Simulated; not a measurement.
# Mg2C: from a guess to a relaxed structure, part 3 of 3

The task: take a trial cell of Mg2C to zero force and stress.

DFT PBE, scalar-relativistic, plane waves, PAW. Earlier steps stand in the parts before.

## Step 5: Relaxation on the finer mesh

The end of the coarse run is made exact in the group found at a tolerance of 0.06 Å and reduced to its primitive cell.

The input, input.yaml:

```yaml
crystal:
  lattice:
    - [0.0, 2.7280762644, 2.7280762644]
    - [2.7280762644, 0.0, 2.7280762644]
    - [2.7280762644, 2.7280762644, 0.0]
  atoms:
    - { symbol: Mg, position: [0.75, 0.75, 0.75] }
    - { symbol: Mg, position: [0.25, 0.25, 0.25] }
    - { symbol: C, position: [0.0, 0.0, 0.0] }
basis:
  ecutwfc: 420
kpoints:
  mp_grid: { grid: [8, 8, 8] }
hamiltonian:
  xc: pbe
scf:
  occupations: { method: gaussian, width: 0.02 }
output:
  forces: true
  stress: true
  eigenvalues: true
  write_density: true
  write_potential: true
  elf: true
  volumetric_format: npy
relax:
  adjacent_minimum: "off"
  f_tol: 0.01
  max_steps: 80
  cell: { stress_tol: 0.05 }
```

The run is started by

```console
> dft run input.yaml --threads 1 --pin off --max-ram 2560MiB --backend cpu --events-out ev --progress --plain --runs-dir out
```

The program printed:

```text
Warning: RAYON_NUM_THREADS=1 ignored (pool sized by the plan → 1); use --threads N
Engine: dft, aarch64-unknown-linux-gnu
Pseudopotentials: kind: paw
Pseudopotential: Mg, paw, valence charge 10, recommended cutoff 420 eV (normal), Mg.paw
Pseudopotential: C, paw, valence charge 4, recommended cutoff 420 eV (normal), C.paw
Functional definition: PBE
  parameter kappa = 0.804
  parameter beta = 0.06672455060314922
  exchange = pbe_x(kappa = kappa, mu = beta*pi^2/3)
  correlation = pbe_c(beta = beta)
Crystal: 3 atoms, lattice volume = 40.607 Å³
Basis set: ecut = 420 eV, 821 PW (Γ), exchange–correlation on 54×54×54 points (8 copies of the dense FFT grid, shifted against one another)
Bands: 16, of which v1, the nominal top of the filled ones, is band 12 counted from 1 (11 counted from 0)
Symmetry: 48 space group operations
Space group: Fm-3m (ITA 225), of the structure as read, at distance tolerance 3.4e-5 Å
k-points: 29 of 512
Non-local potential: Mg, projectors of the file, l = 0: 3, l = 1: 2, l = 2: 1
Non-local potential: C, projectors of the file, l = 0: 2, l = 1: 2, l = 2: 1
PAW form: soft (Blöchl's): semilocal exchange-correlation on the pseudo side does not see the compensation charge
PAW one-centre angular grid: Mg, 110 points (default); XC on 64 Gauss nodes
PAW one-centre angular grid: C, 110 points (default); XC on 64 Gauss nodes
Initial density: superposition of atomic densities (neutral atoms: chi_scale 0, normalization atom), corrected by the library's trained network
Initial wavefunctions: pseudopotential atomic-orbital guess
Functional: x = pbe(κ = 0.804, μ = 0.2195149727645171), c = pbe(β = 0.06672455060314922)
SCF iter   1: F=—  HF=-4097.768274 eV  |F-HF|=—  |Δ(HF+E_count)|=         —  Δρ=2.09e-3  dr2=3.21e-3  ethr=1.77e-3  ⟨swp⟩=5.9  Hψ=2289  notcnv=0
preconditioner: auto → none  [insulator: Δε(μ)=0.706 eV  Ē_g=9.374 eV  σ=0.020 eV  W_gap=1.00  n_scr=14 (ndim 8)  ℏωp=16.5 eV  f_vac=0.000  D(μ)=0.00/eV (n_scr^D=0)  ε∞_Penn≈4.1]
SCF iter   2: F=—  HF=-4097.767851 eV  |F-HF|=—  |Δ(HF+E_count)|=   4.23e-4  Δρ=7.54e-4  dr2=3.30e-4  ethr=1.34e-5  ⟨swp⟩=2.0  Hψ=888  notcnv=0
SCF iter   3: F=—  HF=-4097.767814 eV  |F-HF|=—  |Δ(HF+E_count)|=   3.69e-5  Δρ=1.54e-4  dr2=3.80e-6  ethr=1.38e-6  ⟨swp⟩=2.0  Hψ=552  notcnv=0
SCF iter   4: F=—  HF=-4097.767848 eV  |F-HF|=—  |Δ(HF+E_count)|=   3.34e-5  Δρ=5.05e-5  dr2=4.02e-7  ethr=1.58e-8  ⟨swp⟩=2.9  Hψ=800  notcnv=0
iter 5 did not close the SCF: its close was put off for the readings that it lacked (scf_convergence_deferred on its scf_iter line)
SCF iter   5: F=-4097.767848 eV  HF=-4097.767848 eV  |F-HF|=4.82e-11  |Δ(HF+E_count)|=   6.99e-7  Δρ=4.87e-6  dr2=4.61e-9  ethr=1.67e-9  ⟨swp⟩=2.0  Hψ=580  notcnv=0
SCF iter   6: F=-4097.767848 eV  HF=-4097.767848 eV  |F-HF|=1.85e-10  |Δ(HF+E_count)|=   2.06e-9  Δρ=7.16e-7  dr2=1.95e-10  ethr=1.92e-11  ⟨swp⟩=5.0  Hψ=2353  notcnv=0
SCF 1 converged in 6 iterations: F = -4097.767848 eV  dr2 = 1.95e-10
relax step   1: F+E_penalty+E_count = -4097.76784849 eV  Δ(F+E_penalty+E_count) = +0.000e0 eV  max|allowed force component| = 3.007e-17 eV/Å  Δτ_max = 0.0000 Å  P = +0.179 GPa  Ω = 40.607 Å³  (6 SCF iters, dr2 threshold 1.00e-7 eV, accepted)
Crystal: 3 atoms, lattice volume = 40.661 Å³
Initial density: handed on by an earlier stage of this run
Initial wavefunctions: those handed on with the density
iter 1 solved again at ethr=8.81e-8 eV; its pass at ethr=3.10e-3 eV (dr2=2.11e-5 eV) is discarded
SCF iter   1: F=—  HF=-4097.767816 eV  |F-HF|=—  |Δ(HF+E_count)|=         —  Δρ=1.71e-4  dr2=2.08e-5  ethr=8.81e-8  ⟨swp⟩=1.0  Hψ=2323  notcnv=0
preconditioner: auto → none  [insulator: Δε(μ)=0.741 eV  Ē_g=9.380 eV  σ=0.020 eV  W_gap=1.00  n_scr=14 (ndim 8)  ℏωp=16.5 eV  f_vac=0.000  D(μ)=0.00/eV (n_scr^D=0)  ε∞_Penn≈4.1]
SCF iter   2: F=—  HF=-4097.767842 eV  |F-HF|=—  |Δ(HF+E_count)|=   2.69e-5  Δρ=4.23e-5  dr2=1.37e-6  ethr=8.68e-8  ⟨swp⟩=2.0  Hψ=539  notcnv=0
iter 3 did not close the SCF: its close was put off for the readings that it lacked (scf_convergence_deferred on its scf_iter line)
SCF iter   3: F=-4097.767842 eV  HF=-4097.767842 eV  |F-HF|=2.18e-9  |Δ(HF+E_count)|=   3.75e-7  Δρ=5.86e-6  dr2=8.78e-9  ethr=5.72e-9  ⟨swp⟩=2.0  Hψ=567  notcnv=0
iter 4 did not close the SCF: its close was put off for the readings that it lacked (scf_convergence_deferred on its scf_iter line)
SCF iter   4: F=-4097.767842 eV  HF=-4097.767842 eV  |F-HF|=4.37e-11  |Δ(HF+E_count)|=   1.24e-9  Δρ=4.00e-7  dr2=2.53e-11  ethr=3.66e-11  ⟨swp⟩=2.0  Hψ=585  notcnv=0
iter 5 did not close the SCF: its close was put off for the readings that it lacked (scf_convergence_deferred on its scf_iter line)
SCF iter   5: F=-4097.767842 eV  HF=-4097.767842 eV  |F-HF|=0.00e0  |Δ(HF+E_count)|=  5.37e-11  Δρ=5.14e-8  dr2=3.78e-13  ethr=1.00e-12  ⟨swp⟩=1.0  Hψ=464  notcnv=0
iter 6 did not close the SCF: its close was put off for the readings that it lacked (scf_convergence_deferred on its scf_iter line)
SCF iter   6: F=-4097.767842 eV  HF=-4097.767842 eV  |F-HF|=9.09e-13  |Δ(HF+E_count)|=  9.09e-13  Δρ=1.06e-8  dr2=1.96e-14  ethr=1.00e-12  ⟨swp⟩=1.0  Hψ=464  notcnv=0
SCF iter   7: F=-4097.767842 eV  HF=-4097.767842 eV  |F-HF|=9.09e-13  |Δ(HF+E_count)|=  9.09e-13  Δρ=1.81e-9  dr2=3.01e-16  ethr=1.00e-12  ⟨swp⟩=3.0  Hψ=1636  notcnv=0
SCF 2 converged in 7 iterations: F = -4097.767842 eV  dr2 = 3.01e-16
relax step   2: F+E_penalty+E_count = -4097.76784208 eV  Δ(F+E_penalty+E_count) = +6.408e-6 eV  max|allowed force component| = 1.241e-16 eV/Å  Δτ_max = 0.0000 Å  P = +0.056 GPa  Ω = 40.661 Å³  energy of the carried Pulay correction = -4.633e-5 eV  (7 SCF iters, accepted)
Crystal: 3 atoms, lattice volume = 40.686 Å³
iter 1 solved again at ethr=1.86e-8 eV; its pass at ethr=3.10e-3 eV (dr2=4.47e-6 eV) is discarded
SCF iter   1: F=—  HF=-4097.767794 eV  |F-HF|=—  |Δ(HF+E_count)|=         —  Δρ=7.88e-5  dr2=4.41e-6  ethr=1.86e-8  ⟨swp⟩=1.0  Hψ=2324  notcnv=0
preconditioner: auto → none  [insulator: Δε(μ)=0.742 eV  Ē_g=9.376 eV  σ=0.020 eV  W_gap=1.00  n_scr=14 (ndim 8)  ℏωp=16.5 eV  f_vac=0.000  D(μ)=0.00/eV (n_scr^D=0)  ε∞_Penn≈4.1]
SCF iter   2: F=—  HF=-4097.767825 eV  |F-HF|=—  |Δ(HF+E_count)|=   3.09e-5  Δρ=1.91e-5  dr2=2.81e-7  ethr=1.84e-8  ⟨swp⟩=2.0  Hψ=544  notcnv=0
iter 3 did not close the SCF: its close was put off for the readings that it lacked (scf_convergence_deferred on its scf_iter line)
SCF iter   3: F=-4097.767825 eV  HF=-4097.767825 eV  |F-HF|=5.11e-10  |Δ(HF+E_count)|=   7.60e-8  Δρ=2.73e-6  dr2=1.98e-9  ethr=1.17e-9  ⟨swp⟩=2.0  Hψ=567  notcnv=0
iter 4 did not close the SCF: its close was put off for the readings that it lacked (scf_convergence_deferred on its scf_iter line)
SCF iter   4: F=-4097.767825 eV  HF=-4097.767825 eV  |F-HF|=8.19e-12  |Δ(HF+E_count)|=  2.83e-10  Δρ=2.52e-7  dr2=1.14e-11  ethr=8.24e-12  ⟨swp⟩=2.0  Hψ=577  notcnv=0
iter 5 did not close the SCF: its close was put off for the readings that it lacked (scf_convergence_deferred on its scf_iter line)
SCF iter   5: F=-4097.767825 eV  HF=-4097.767825 eV  |F-HF|=9.09e-13  |Δ(HF+E_count)|=  1.27e-11  Δρ=4.46e-8  dr2=2.31e-13  ethr=1.00e-12  ⟨swp⟩=1.0  Hψ=464  notcnv=0
iter 6 did not close the SCF: its close was put off for the readings that it lacked (scf_convergence_deferred on its scf_iter line)
SCF iter   6: F=-4097.767825 eV  HF=-4097.767825 eV  |F-HF|=9.09e-13  |Δ(HF+E_count)|=  9.09e-13  Δρ=6.23e-9  dr2=7.37e-15  ethr=1.00e-12  ⟨swp⟩=1.0  Hψ=464  notcnv=0
SCF iter   7: F=-4097.767825 eV  HF=-4097.767825 eV  |F-HF|=1.82e-12  |Δ(HF+E_count)|=  9.09e-13  Δρ=7.35e-10  dr2=1.06e-16  ethr=1.00e-12  ⟨swp⟩=3.0  Hψ=1503  notcnv=0
SCF 3 converged in 7 iterations: F = -4097.767825 eV  dr2 = 1.06e-16
relax step   3: F+E_penalty+E_count = -4097.76782527 eV  Δ(F+E_penalty+E_count) = +1.681e-5 eV  max|allowed force component| = 7.401e-17 eV/Å  Δτ_max = 0.0000 Å  P = +0.000 GPa  Ω = 40.686 Å³  energy of the carried Pulay correction = -6.751e-5 eV  (7 SCF iters, accepted)
Initial wavefunctions: pseudopotential atomic-orbital guess (no wavefunctions were taken with the density)
iter 1 solved again at ethr=5.82e-8 eV; its pass at ethr=3.10e-3 eV (dr2=1.40e-5 eV) is discarded
SCF iter   1: F=—  HF=-4097.767848 eV  |F-HF|=—  |Δ(HF+E_count)|=         —  Δρ=4.88e-6  dr2=1.65e-9  ethr=5.82e-8  ⟨swp⟩=3.0  Hψ=3436  notcnv=0
eigensolver tolerance schedule: the retry pair's looser diagonalisation over-reported the residual by 8467.42 of it (diagonalisation noise at 0.19 of the residual, at the tolerance the schedule requests for it); recorded, not acted on — ethr = c·dr2/N_el stays at c = 1.0e-1
preconditioner: auto → none  [insulator: Δε(μ)=0.744 eV  Ē_g=9.377 eV  σ=0.020 eV  W_gap=1.00  n_scr=14 (ndim 8)  ℏωp=16.5 eV  f_vac=0.000  D(μ)=0.00/eV (n_scr^D=0)  ε∞_Penn≈4.1]
SCF iter   2: F=—  HF=-4097.767877 eV  |F-HF|=—  |Δ(HF+E_count)|=   2.93e-5  Δρ=2.15e-6  dr2=2.49e-10  ethr=6.87e-12  ⟨swp⟩=3.2  Hψ=1097  notcnv=0
iter 3 did not close the SCF: its close was put off for the readings that it lacked (scf_convergence_deferred on its scf_iter line)
SCF iter   3: F=-4097.767877 eV  HF=-4097.767877 eV  |F-HF|=1.30e-10  |Δ(HF+E_count)|=   1.34e-9  Δρ=6.43e-7  dr2=2.20e-11  ethr=1.04e-12  ⟨swp⟩=2.0  Hψ=580  notcnv=0
iter 4 did not close the SCF: its close was put off for the readings that it lacked (scf_convergence_deferred on its scf_iter line)
SCF iter   4: F=-4097.767877 eV  HF=-4097.767877 eV  |F-HF|=2.73e-12  |Δ(HF+E_count)|=  1.35e-10  Δρ=7.05e-8  dr2=2.66e-13  ethr=1.00e-12  ⟨swp⟩=1.0  Hψ=464  notcnv=0
iter 5 did not close the SCF: its close was put off for the readings that it lacked (scf_convergence_deferred on its scf_iter line)
SCF iter   5: F=-4097.767877 eV  HF=-4097.767877 eV  |F-HF|=0.00e0  |Δ(HF+E_count)|=    0.00e0  Δρ=7.86e-9  dr2=7.96e-15  ethr=1.00e-12  ⟨swp⟩=1.0  Hψ=464  notcnv=0
iter 6 did not close the SCF: its close was put off for the readings that it lacked (scf_convergence_deferred on its scf_iter line)
SCF iter   6: F=-4097.767877 eV  HF=-4097.767877 eV  |F-HF|=0.00e0  |Δ(HF+E_count)|=  9.09e-13  Δρ=2.39e-9  dr2=5.77e-16  ethr=1.00e-12  ⟨swp⟩=1.0  Hψ=464  notcnv=0
SCF iter   7: F=-4097.767877 eV  HF=-4097.767877 eV  |F-HF|=9.09e-13  |Δ(HF+E_count)|=  9.09e-13  Δρ=9.32e-10  dr2=9.43e-17  ethr=1.00e-12  ⟨swp⟩=2.0  Hψ=1375  notcnv=0
SCF 4 converged in 7 iterations: F = -4097.767877 eV  dr2 = 9.43e-17
relax step   4: F+E_penalty+E_count = -4097.76787746 eV  Δ(F+E_penalty+E_count) = -5.219e-5 eV  max|allowed force component| = 1.095e-16 eV/Å  Δτ_max = 0.0000 Å  P = +0.002 GPa  Ω = 40.686 Å³  stress off target by 2.14e-3 GPa  SCF on the basis re-selected at this cell (its energy is not comparable with the rows above)  (7 SCF iters)
basis re-selected at this cell: Δ(F+E_penalty+E_count) = -5.219e-5 eV, ΔP = +0.002 GPa vs the last step (what re-selecting the basis moved, of the pressure what is left beyond the Pulay correction that the steps carried, after the strain that the cell walked since its last selection, with what the two solves' SCF thresholds leave and, on support functions, any second-order correction that the steps lacked; it is no measure of the basis error at this ecutwfc). This SCF's stress stands 2.14e-3 GPa from its target on what of the cell is left free (relax.cell.stress_tol is 5.00e-2 GPa) and its largest allowed force component is 1.09e-16 eV/Å (relax.f_tol is 1.00e-2 eV/Å): within both
SCF converged after 7 iterations
Free energy (F): -4097.767877 eV
Harris-Foulkes:  -4097.767877 eV  (|F-HF|=9.09e-13)
Internal energy: -4097.767877 eV  (E = F + TS)
E sigma→0 (E₀):  -4097.767877 eV
Fermi energy:    7.912343 eV
--- Per-component energies (eV) ---
  E_band       = -645.365828
  E_kinetic    = 238.418301
  E_local      = -3096.944730  (includes V_loc(G=0)·N_el)
  E_nonlocal   = 216.683486
  E_hartree    = 1095.364615
  E_xc         = -106.803967
  E_vxc        = -135.455419  (∫ρ·V_xc dr)
  E_paw        = -681.898385  (= ΣΔE_a)
  E_vpaw       = -58.796681  (= ΣTr[D̂ρ^β])
  E_aug_tail   = -0.000014  (compensation charges beyond the density's cutoff)
  E_ewald      = -1762.587184
  E_smearing   = -0.000000  (= −TS)
  E_closure    = -0.000000  (closes the sum)
  Σ components = -4097.767877   (vs F -4097.767877, Δ=0.00e0)
--- Forces (eV/Å), atoms counted from 1 ---
  atom   1  Mg     0.00000000    -0.00000000    -0.00000000
  atom   2  Mg    -0.00000000     0.00000000     0.00000000
  atom   3  C      0.00000000    -0.00000000    -0.00000000
  max |Σ_I F_I| component: 2.78e-17 eV/Å
--- Stress (GPa, compression-positive) ---
        0.002137       0.000000      -0.000000
        0.000000       0.002137      -0.000000
        0.000000      -0.000000       0.002137
  P = ⅓ Tr σ = 0.0021 GPa (0.021 kbar)
--- Band table (eV; the first three rows and the last of 29) ---
  k-point 0: bands = ["-67.1408", "-67.1156", "-33.9180", "-33.9180", "-33.9180", "-33.8479", "-33.8479", "-33.8479", "-3.0731", "7.5405", "7.5405", "7.5405", "8.9047", "14.0306", "14.0306", "14.0306"]
  k-point 1: bands = ["-67.1398", "-67.1165", "-33.9159", "-33.9154", "-33.9154", "-33.8512", "-33.8507", "-33.8507", "-2.9107", "6.3809", "7.4679", "7.4679", "9.8157", "13.8835", "14.2007", "14.2007"]
  k-point 2: bands = ["-67.1370", "-67.1192", "-33.9098", "-33.9081", "-33.9081", "-33.8604", "-33.8585", "-33.8585", "-2.4614", "4.7717", "7.3098", "7.3098", "10.6011", "13.6848", "13.9191", "13.9191"]
  k-point 28: bands = ["-67.1280", "-67.1280", "-33.9362", "-33.9350", "-33.8847", "-33.8847", "-33.8360", "-33.8357", "-1.0525", "4.5099", "4.5099", "5.1462", "10.7197", "13.6341", "14.3543", "14.3543"]
--- Relaxed structure (3 steps of the walk, 3 accepted, 1 SCFs on fresh bases) ---
  F+E_penalty+E_count = -4097.76787746 eV   max|allowed force component| = 1.095e-16 eV/Å   (the final SCF, on the basis selected at the relaxed cell)
  cell:  # Å, volume = 40.6860 Å³
    - [1.6082267978826702e-34, 2.729846856483697, 2.729846856483697]
    - [2.729846856483697, 6.846906169203448e-35, 2.729846856483697]
    - [2.729846856483697, 2.729846856483697, -6.050754289063511e-35]
  atoms:
    - { symbol: Mg, position: [0.7500000000000001, 0.7500000000000001, 0.7500000000000001] }
    - { symbol: Mg, position: [0.25, 0.25, 0.25] }
    - { symbol: C, position: [-1.078559646219695e-35, 2.475784642458845e-35, 2.3287083270652508e-35] }
```

It took 4.2 s on 1 thread of Arm Neoverse V2, shared host; peak memory 0.29 GiB.

The steps of the relaxation:

```
step  E - E(step 1) (eV/cell)  largest force component (eV/Å)  pressure (GPa)  volume (Å³)
   1                   0.0000                          0.0000            0.18        40.61
   2                   0.0000                          0.0000            0.06        40.66
   3                   0.0000                          0.0000            0.00        40.69
   4                   0.0000                          0.0000            0.00        40.69
```

Step 1 is the start. Step 4 repeats the geometry before it on a plane-wave basis chosen anew for that cell, so its energy need not be comparable with the rows above.

Lengths and angles in the start's conventional setting:

|  | before | after | change |
| --- | --- | --- | --- |
| a (Å) | 5.456 | 5.460 | +0.1 % |
| b (Å) | 5.456 | 5.460 | +0.1 % |
| c (Å) | 5.456 | 5.460 | +0.1 % |
| volume (Å³/atom) | 13.54 | 13.56 | +0.2 % |
| shortest distance (Å) | 2.363 | 2.364 | +0.1 % |
| space group (0.01 Å) | Fm-3m | Fm-3m | same |

Forces and stress were held to the start's 48 operations: a distortion of lower symmetry was not tested.

The maps below are laid out on this run's own conventional cell (a, b, c = 5.460, 5.460, 5.460 Å).

Density in a lattice plane of the grid's cell (edges 5.46 and 5.46 Å, at 0.250 of the third edge), which holds Mg.

Values in e/Å³, 12 rows by 12 columns:
```
 0.16  0.15  0.15  0.19  0.15  0.15  0.16  0.15  0.15  0.19  0.15  0.15
 0.13  0.15  1.52  7.32  1.52  0.15  0.13  0.15  1.52  7.32  1.52  0.15
 0.12  0.19  7.32 31.42  7.32  0.19  0.12  0.19  7.32 31.42  7.32  0.19
 0.13  0.15  1.52  7.32  1.52  0.15  0.13  0.15  1.52  7.32  1.52  0.15
 0.16  0.15  0.15  0.19  0.15  0.15  0.16  0.15  0.15  0.19  0.15  0.15
 0.17  0.16  0.13  0.12  0.13  0.16  0.17  0.16  0.13  0.12  0.13  0.16
 0.16  0.15  0.15  0.19  0.15  0.15  0.16  0.15  0.15  0.19  0.15  0.15
 0.13  0.15  1.52  7.32  1.52  0.15  0.13  0.15  1.52  7.32  1.52  0.15
 0.12  0.19  7.32 31.42  7.32  0.19  0.12  0.19  7.32 31.42  7.32  0.19
 0.13  0.15  1.52  7.32  1.52  0.15  0.13  0.15  1.52  7.32  1.52  0.15
 0.16  0.15  0.15  0.19  0.15  0.15  0.16  0.15  0.15  0.19  0.15  0.15
 0.17  0.16  0.13  0.12  0.13  0.16  0.17  0.16  0.13  0.12  0.13  0.16
```
Columns run along the first of these edges and rows up along the second, over one cell in 12 and 12 even steps from the bottom left corner. Atoms in the plane (fractional): Mg at (0.25, 0.75), Mg at (0.75, 0.25), Mg at (0.25, 0.25), Mg at (0.75, 0.75).

ELF in the same plane.

Ten even steps from '0' (0.06) to '9' (0.61):
```
998521012589998521012589
874100000147874100000147
641024542014641024542014
320255455202420255455202
210363236301210363236301
320255455202420255455202
641024542014641024542014
874100000147874100000147
998521012589998521012589
999753235799999753235799
998521012589998521012589
874100000147874100000147
641024542014641024542014
420255455202320255455202
210363236301210363236301
420255455202320255455202
641024542014641024542014
874100000147874100000147
998521012589998521012589
999753235799999753235799
```
Columns run along the first of these edges and rows up along the second, over one cell in 24 and 20 even steps from the bottom left corner. Atoms in the plane (fractional): Mg at (0.25, 0.75), Mg at (0.75, 0.25), Mg at (0.25, 0.25), Mg at (0.75, 0.75).

Both are smooth fields of the valence electrons: close to the nuclei they are not physical.

Maxima of ELF outside the ion cores: 0.82 in the shell around C, 0.8 Å from C.

## Step 6: Changing settings: ecutwfc 350 eV, occupations.width 0.1, mixing.algorithm anderson, mixing.beta 0.2

The input, input.yaml:

```yaml
crystal:
  lattice:
    - [0.0, 2.7298468565, 2.7298468565]
    - [2.7298468565, 0.0, 2.7298468565]
    - [2.7298468565, 2.7298468565, 0.0]
  atoms:
    - { symbol: Mg, position: [0.75, 0.75, 0.75] }
    - { symbol: Mg, position: [0.25, 0.25, 0.25] }
    - { symbol: C, position: [0.0, 0.0, 0.0] }
basis:
  ecutwfc: "350 eV"
kpoints:
  mp_grid: { grid: [8, 8, 8] }
hamiltonian:
  xc: pbe
scf:
  occupations: { method: gaussian, width: 0.1 }
  mixing: { algorithm: anderson, beta: 0.2 }
output:
  forces: true
  eigenvalues: true
  stress: true
```

The run is started by

```console
> dft run input.yaml --threads 1 --pin off --max-ram 2560MiB --backend cpu --events-out ev --progress --plain --runs-dir out
```

The program printed, shortened:

```text
Warning: basis.ecutwfc = 350 eV is below the records' recommended 420 eV, and the density's cutoff is lower with it unless basis.ecutrho_ratio is high enough to keep the records' density cutoff: compare with a run at a higher cutoff
Warning: RAYON_NUM_THREADS=1 ignored (pool sized by the plan → 1); use --threads N
[...]
[... 4 set-up lines as earlier in the session ...]
[...]
  atom   1  Mg     0.00000000     0.00000000     0.00000000
  atom   2  Mg     0.00000000     0.00000000     0.00000000
  atom   3  C     -0.00000000     0.00000000     0.00000000
[...]
--- Stress (GPa, compression-positive) ---
       -0.056294      -0.000000      -0.000000
       -0.000000      -0.056294       0.000000
       -0.000000       0.000000      -0.056294
  P = ⅓ Tr σ = -0.0563 GPa (-0.563 kbar)
--- Band table (eV; the first three rows and the last of 29) ---
  k-point 0: bands = ["-67.1416", "-67.1164", "-33.9190", "-33.9190", "-33.9190", "-33.8489", "-33.8489", "-33.8489", "-3.0779", "7.5415", "7.5415", "7.5415", "8.8993", "14.0324", "14.0324", "14.0324"]
[...]
```

Run time: 0.66 s. Hardware: 1 thread of Arm Neoverse V2, shared host; peak memory 0.25 GiB.

```
    run     ending         energy change  pressure (GPa)  gap (eV)  force (eV/Å)  cycles    time
 step 5  converged                     0             0.0      0.74          0.00       -   4.2 s
variant  converged  +10.5 meV/atom (σ→0)            -0.1      0.74          0.00       6  0.66 s
```

Changing the cutoff, smearing and mixing moves the energy by +10.5 meV/atom (σ→0 values). The log warns that the cutoff is under what these potentials recommend, so the shift holds truncation error. The variant is not converged in its settings.

## Step 7: What came out

The summary covers parts 1 to 3. Changes of volume or cell count from the first structure of part 1.

```
                              quantity                                                                      value
symmetry at the end (tolerance 0.02 Å)                                                space group Fm-3m (No. 225)
                     conventional cell  a = 5.460 Å, b = 5.460 Å, c = 5.460 Å, α = 90.00°, β = 90.00°, γ = 90.00°
                                volume                                                              13.56 Å³/atom
              energy over the elements                                                              +0.26 eV/atom
                       gap on the mesh                                                                    0.74 eV
```

What this shows: The symmetry goes from space group R-3m (No. 166) to space group Fm-3m (No. 225), and the volume per atom shrinks by 6.6 % from the first guess. With a positive formation energy it can't be a ground state. No finished test with a distortion of lower symmetry is shown, so the end may be a saddle point. Other magnetic orders were not searched.
